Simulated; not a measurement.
# C3H2F4 (2,3,3,3-tetrafluoropropene): revPBE/def2-SVP

Aim: the electronic atomisation energy of C3H2F4 (2,3,3,3-tetrafluoropropene) at revPBE/def2-SVP, from 4 runs. 

The calculation is run with an electronic-structure code.

50 further runs of the same task are left out: 50 set aside as unsound or not needed.

### Step 1. The structure to begin with

The species is C3H2F4 (9 atoms), meant as a singlet with charge 0. SMILES: `C=C(F)C(F)(F)F`. The coordinates come from a PBE0-D4/def2-TZVP relaxation.

Bond lengths: C1–C2 1.315 Å, C2–F3 1.331 Å, C2–C4 1.505 Å, C4–F5 1.335 Å, C4–F6 1.332 Å, C4–F7 1.335 Å, C1–H8 1.082 Å, C1–H9 1.079 Å. Some angles: C1–C2–F3 123.0°, C1–C2–C4 125.9°, F3–C2–C4 111.1°, C2–C4–F5 110.9°, C2–C4–F6 111.2°, C2–C4–F7 110.9°, F5–C4–F6 108.1°, F5–C4–F7 107.4°, F6–C4–F7 108.1°, C2–C1–H8 120.5°.

### Step 2. A single-point energy at revPBE/def2-SVP

The input, molecule.yaml:

```yaml
crystal:
  periodic: [false, false, false]
  atoms:
    - symbol: C
      position_ang: [0.141300, -0.942200, 1.073600]
    - symbol: C
      position_ang: [-0.034700, -0.525700, -0.161700]
    - symbol: F
      position_ang: [-0.225800, -1.353100, -1.186000]
    - symbol: C
      position_ang: [-0.050500, 0.909300, -0.615200]
    - symbol: F
      position_ang: [-1.218900, 1.216800, -1.184200]
    - symbol: F
      position_ang: [0.143300, 1.739700, 0.407600]
    - symbol: F
      position_ang: [0.905600, 1.134000, -1.519800]
    - symbol: H
      position_ang: [0.136100, -1.999400, 1.302000]
    - symbol: H
      position_ang: [0.292200, -0.225700, 1.866800]
basis:
  gaussian:
    orbitals: def2-SVP
hamiltonian:
  xc: {name: revPBE}
accuracy: high
output: {orbitals: {seedname: orbitals}}
```

Command:

```sh
$ dft run molecule.yaml --threads 1 --pin off --max-ram 3480MiB --events-out events.jsonl --progress --plain --runs-dir runs
```

What it wrote:

```text
Warning: RAYON_NUM_THREADS=1 ignored (pool sized by the plan → 1); use --threads N
Functional definition: revPBE
  name "revPBE"
  parameter kappa = 1.245
  parameter beta = 0.06672455060314922
  exchange = pbe_x(kappa = kappa, mu = beta*pi^2/3)
  correlation = pbe_c(beta = beta)
2476 factors; integrals over basis functions are off by at most 4.5e-9 eV
mean field evaluation 1: about -13988.7348 eV, gradient 5.5e1 eV
mean field evaluation 2: about -13978.1661 eV, gradient 8.4e1 eV
mean field evaluation 4: about -13995.0563 eV, gradient 5.2e0 eV
mean field evaluation 8: about -13995.1102 eV, gradient 6.2e-1 eV
mean field evaluation 16: about -13995.1109 eV, gradient 2.2e-5 eV
mean field -13995.11086153 eV, -514.3108379345 hartree, gradient 5.3e-9 eV, S^2 0.000000; 0 other end points of the search recorded, 0 dependent functions left out
reference -13995.11086428 eV, -514.3108380354 hartree; 28, 28 occupied and 80, 80 virtual orbitals, 2476 factors
Total energy: -13995.11086428 eV, -514.3108380354 hartree
```

Run time: 8.7 s. Hardware: 1 thread of Arm Neoverse V2, shared host; peak memory 0.32 GiB.

### Step 3. The C atom at the same level

The input, job.yaml:

```yaml
crystal:
  periodic: [false, false, false]
  atoms:
    - symbol: C
      position_ang: [0.000000, 0.000000, 0.000000]
basis:
  gaussian:
    orbitals: def2-SVP
magnetization:
  spin_polarized: true
  initial_magnetization: 2
hamiltonian:
  xc: {name: revPBE}
accuracy: high
```

Run the same way, it converges to -37.80104 Eh (log not shown).

### Step 4. The F atom at the same level

The input, job.yaml:

```yaml
crystal:
  periodic: [false, false, false]
  atoms:
    - {symbol: F, position_ang: [0.000000, 0.000000, 0.000000]}
basis:
  gaussian:
    orbitals: def2-SVP
magnetization:
  spin_polarized: true
  initial_magnetization: 1
hamiltonian:
  xc: {name: revPBE}
accuracy: high
```

Run the same way, it converges to -99.60573 Eh (log not shown).

### Step 5. The H atom, same level

The input, in.yaml:

```yaml
crystal:
  periodic: [false, false, false]
  atoms:
    - {symbol: H, position_ang: [0.000000, 0.000000, 0.000000]}
basis:
  gaussian: {orbitals: def2-SVP}
accuracy: high
magnetization: {spin_polarized: true, initial_magnetization: 1}
hamiltonian: {xc: {name: revPBE}}
```

Run the same way, it converges to -0.50319 Eh (log not shown).

### Step 6. Summary of results

Level: revPBE/def2-SVP.

| quantity | value |
| --- | --- |
| molecule: total energy | -514.31084 Eh |
| molecule: HOMO energy | -6.95 eV |
| molecule: LUMO energy | -1.35 eV |
| molecule: HOMO–LUMO gap | 5.60 eV |
| C atom: total energy | -37.80104 Eh |
| C atom: ⟨S²⟩ | 2.002 |
| F atom: total energy | -99.60573 Eh |
| F atom: ⟨S²⟩ | 0.751 |
| H atom: total energy | -0.50319 Eh |
| H atom: ⟨S²⟩ | 0.750 |
| electronic atomisation energy | 40.229 eV |

Taking the molecule apart into free atoms costs 40.23 eV (3882 kJ/mol), before zero-point energy and without spin-orbit coupling.
